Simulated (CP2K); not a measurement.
# SnSiH4Cl (SMILES [SiH3][SnH][Cl]): PM3

What is the vertical ionisation energy of SnSiH4Cl at PM3? 

The results are computed with CP2K 2026.2.

3 further runs of the same task are left out: 2 that didn't finish, 1 set aside as unsound or not needed.

### 1 The molecule

SnSiH4Cl: 7 atoms, total charge 0, spin state doublet. SMILES: `[SiH3][SnH][Cl]`. Geometry: a GFN2-xTB relaxation, a rough one for these elements and not checked as a minimum.

Bond lengths: Si1–Sn2 2.742 Å, Sn2–Cl3 2.375 Å, Si1–H4 1.463 Å, Si1–H5 1.464 Å, Si1–H6 1.457 Å, Sn2–H7 1.862 Å. Angles: Si1–Sn2–Cl3 96.1°, Si1–Sn2–H7 96.6°, Cl3–Sn2–H7 97.8°, Sn2–Si1–H4 106.2°, Sn2–Si1–H5 106.6°, Sn2–Si1–H6 110.9°, H4–Si1–H5 110.3°, H4–Si1–H6 111.1°, H5–Si1–H6 111.6°.

### 2 Energy and forces at PM3

Contents of molecule.inp:

```
&FORCE_EVAL
   METHOD QS
   &DFT
      CHARGE 0
      MULTIPLICITY 2
      UNRESTRICTED_KOHN_SHAM T
      &QS
         METHOD PM3
         EPS_DEFAULT 1.0E-10
         &SE
            &COULOMB
               CUTOFF [angstrom] 50
               RC_RANGE [angstrom] 0
            &END COULOMB
            &EXCHANGE
               CUTOFF [angstrom] 50
               RC_RANGE [angstrom] 0
            &END EXCHANGE
         &END SE
      &END QS
      &POISSON
         PERIODIC NONE
         POISSON_SOLVER ANALYTIC
      &END POISSON
      &SCF
         SCF_GUESS ATOMIC
         EPS_SCF 1.0E-07
         MAX_SCF 80
         &DIAGONALIZATION
            ALGORITHM STANDARD
         &END DIAGONALIZATION
         &MIXING
            METHOD DIRECT_P_MIXING
            ALPHA 0.4
         &END MIXING
      &END SCF
      &PRINT
         &MOMENTS
            PERIODIC F
            REFERENCE COM
            MAX_MOMENT 1
         &END MOMENTS
         &MO ON
            ENERGIES T
            OCCUPATION_NUMBERS T
            NDIGITS 6
            &EACH
               QS_SCF 0
            &END EACH
            ADD_LAST NUMERIC
         &END MO
         &HIRSHFELD OFF
         &END HIRSHFELD
      &END PRINT
   &END DFT
   &SUBSYS
      &CELL
         ABC [angstrom] 13.1 11.1 11.8
         PERIODIC NONE
      &END CELL
      &COORD
         UNIT bohr
         Si    -1.7858668     0.8643985    -0.7218754
         Sn     1.8567315    -2.6904220     0.2457778
         Cl     5.3664254    -0.0047810    -0.5413687
         H     -4.1943038    -0.2834400     0.0062739
         H     -1.7316883     1.3289688    -3.4482588
         H     -1.3118668     3.1692219     0.7091575
         H      1.8005877    -2.3839651     3.7502938
      &END COORD
      &TOPOLOGY
         &CENTER_COORDINATES
         &END CENTER_COORDINATES
      &END TOPOLOGY
   &END SUBSYS
   &PRINT
      &FORCES ON
      &END FORCES
   &END PRINT
&END FORCE_EVAL

&GLOBAL
   PROJECT_NAME molecule
   RUN_TYPE ENERGY_FORCE
   PRINT_LEVEL MEDIUM
&END GLOBAL
```

The run is started by

```sh
$ OMP_NUM_THREADS=1 cp2k.psmp -i molecule.inp -o molecule.out
```

The log of the run:

```text
CP2K| version string:                                       CP2K version 2026.2
[...]
 GLOBAL| Method name                                                        CP2K
[...]
 GLOBAL| Run type                                                   ENERGY_FORCE
[...]
                             - Atoms:                                          7
[...]
                             - Spherical basis functions:                     16
[...]
 Number of electrons:                                                         10
[...]
     1 P_Mix/Diag. 0.40E+00    0.0     0.47324915       -16.8681854594 -1.69E+01
[...]
    53 DIIS/Diag.  0.76E-07    0.0     0.00000010       -19.5341713669 -9.24E-14
  *** SCF run converged in    53 steps ***
  Core-core repulsion energy [eV]:                            606.89313648620168
  Core Hamiltonian energy [eV]:                              -770.41264127609691
  Two-electron integral energy [eV]:                         -736.06466119060030
  Electronic energy [eV]:                                   -1138.44497187139700
  Total energy [eV]:                                         -531.55183538519532
  Atomic reference energy [eV]:                               532.28989876672199
  Heat of formation [kcal/mol]:                                17.02014726117049
[...]
 SE_DIPOLE| Moment [Debye]          2.72738347       0.70999164      -0.27608938
 SE_DIPOLE| Derivative [a.u.]       0.00000000       0.00000000       0.00000000
 ENERGY| Total FORCE_EVAL ( QS ) energy [hartree]            -19.534171366926856
 FORCES| Atomic forces [hartree/bohr]
 FORCES|   Atom     x               y               z               |f|
 FORCES|      1  1.21833151E-02 -2.32630057E-02 -1.82742000E-03   2.63237548E-02
 FORCES|      2 -1.54785015E-02  3.34135033E-02  4.41168195E-02   5.74659897E-02
 FORCES|      3  3.10944573E-03 -4.13429899E-03 -2.08031595E-03   5.57573271E-03
 FORCES|      4 -5.44994301E-03 -2.07394340E-03  1.90395194E-03   6.13417909E-03
 FORCES|      5 -2.26436669E-04  2.05791959E-03 -5.84352790E-03   6.19944553E-03
 FORCES|      6  4.19558600E-03  4.17732514E-03  4.86763134E-03   7.66464755E-03
 FORCES|      7  1.66653434E-03 -1.01774999E-02 -4.11371389E-02   4.24101761E-02
 FORCES| Sum    -1.87350135E-16 -3.46944695E-17  1.66533454E-16
 FORCES| Total atomic force                                       2.53055667E-16
[...]
```

Run time: 0.26 s. Hardware: 1 thread of Arm Neoverse V2, shared host.

### 3 The singlet cation at the same level

Contents of mol.inp:

```
&global
    project mol
    run_type ENERGY_FORCE
    print_level MEDIUM
&end global

&force_eval
    method QUICKSTEP
    &dft
        charge 1
        multiplicity 1
        &qs
            method PM3
            eps_default 1.0E-10
            &se
                &coulomb
                    cutoff [angstrom] 50
                    rc_range [angstrom] 0
                &end coulomb
                &exchange
                    cutoff [angstrom] 50
                    rc_range [angstrom] 0
                &end exchange
            &end se
        &end qs
        &poisson
            periodic NONE
            poisson_solver ANALYTIC
        &end poisson
        &scf
            scf_guess ATOMIC
            eps_scf 1.0E-07
            max_scf 150
            &diagonalization
                algorithm STANDARD
            &end diagonalization
            &mixing
                method DIRECT_P_MIXING
                alpha 0.4
            &end mixing
        &end scf
        &print
            &moments
                periodic F
                reference COM
                max_moment 1
            &end moments
            &mo ON
                energies T
                occupation_numbers T
                ndigits 6
                &each
                    qs_scf 0
                &end each
                add_last NUMERIC
            &end mo
            &hirshfeld OFF
            &end hirshfeld
        &end print
    &end dft
    &subsys
        &cell
            abc [angstrom] 13.1 11.1 11.8
            periodic NONE
        &end cell
        &coord
            UNIT bohr
            Si    -1.7858668     0.8643985    -0.7218754
            Sn     1.8567315    -2.6904220     0.2457778
            Cl     5.3664254    -0.0047810    -0.5413687
            H     -4.1943038    -0.2834400     0.0062739
            H     -1.7316883     1.3289688    -3.4482588
            H     -1.3118668     3.1692219     0.7091575
            H      1.8005877    -2.3839651     3.7502938
        &end coord
        &topology
            &center_coordinates
            &end center_coordinates
        &end topology
    &end subsys
    &print
        &forces ON
        &end forces
    &end print
&end force_eval
```

The run is started by

```sh
$ OMP_NUM_THREADS=1 cp2k.psmp -i mol.inp > mol.out 2>&1
```

The log of the run:

```text
CP2K| version string:                                       CP2K version 2026.2
[...]
 GLOBAL| Method name                                                        CP2K
[...]
 GLOBAL| Run type                                                   ENERGY_FORCE
[...]
                             - Atoms:                                          7
[...]
                             - Spherical basis functions:                     16
[...]
 Number of electrons:                                                         18
[...]
     1 P_Mix/Diag. 0.40E+00    0.0     0.91182889       -16.4114784721 -1.64E+01
[...]
    39 DIIS/Diag.  0.60E-07    0.0     0.00000009       -19.1937626858 -1.42E-14
  *** SCF run converged in    39 steps ***
  Core-core repulsion energy [eV]:                            606.89313648620168
  Core Hamiltonian energy [eV]:                              -739.83255635956471
  Two-electron integral energy [eV]:                         -778.69884844555486
  Electronic energy [eV]:                                   -1129.18198058234225
  Total energy [eV]:                                         -522.28884409614045
  Atomic reference energy [eV]:                               532.28989876672199
  Heat of formation [kcal/mol]:                               230.62981787313842
[...]
 SE_DIPOLE| Moment [Debye]          3.42534166      -0.28291882       0.04855898
 SE_DIPOLE| Derivative [a.u.]       0.00000000       0.00000000       0.00000000
 ENERGY| Total FORCE_EVAL ( QS ) energy [hartree]            -19.193762685843765
 FORCES| Atomic forces [hartree/bohr]
 FORCES|   Atom     x               y               z               |f|
 FORCES|      1 -1.68782363E-02 -3.30831763E-03 -1.68655366E-02   2.40887142E-02
 FORCES|      2 -4.75574399E-04  4.40560702E-02  4.91067517E-02   6.59745144E-02
 FORCES|      3 -5.48575517E-03 -1.42586930E-02  1.71821347E-04   1.52785260E-02
 FORCES|      4 -3.13223814E-04 -7.63417214E-03  3.71179477E-03   8.49447549E-03
 FORCES|      5  4.05818798E-03 -1.71018820E-03 -4.81079673E-03   6.52207011E-03
 FORCES|      6  1.34192780E-02 -1.89422390E-03  8.59665733E-03   1.60489135E-02
 FORCES|      7  5.67532367E-03 -1.52504754E-02 -3.99106918E-02   4.31004596E-02
 FORCES| Sum    -2.91433544E-16  2.11636264E-16  6.24500451E-17
 FORCES| Total atomic force                                       3.65545383E-16
[...]
```

It took 0.2 s on 1 thread of Arm Neoverse V2, shared host.

### 4 Summary of results

At PM3:

| quantity | value |
| --- | --- |
| doublet SnSiH4Cl: total energy | -19.53417 Eh |
| doublet SnSiH4Cl: dipole moment | 2.83 D |
| doublet SnSiH4Cl: HOMO energy (highest over α and β) | -9.42 eV |
| doublet SnSiH4Cl: heat of formation at this unrelaxed shape | 17.0 kcal/mol |
| doublet SnSiH4Cl: largest force on an atom | 2.955 eV/Å |
| singlet cation: total energy | -19.19376 Eh |
| singlet cation: HOMO energy | -14.67 eV |
| singlet cation: heat of formation at this unrelaxed shape | 230.6 kcal/mol |
| singlet cation: largest force on an atom | 3.393 eV/Å |
| vertical ionisation energy (to the singlet cation) | 9.263 eV |

The vertical ionisation energy comes to 9.26 eV (894 kJ/mol). The largest force (doublet SnSiH4Cl) is 2.96 eV/Å: the shape isn't a stationary point for this species at this level. Only the singlet of the ionised species was computed; a triplet could lie lower.
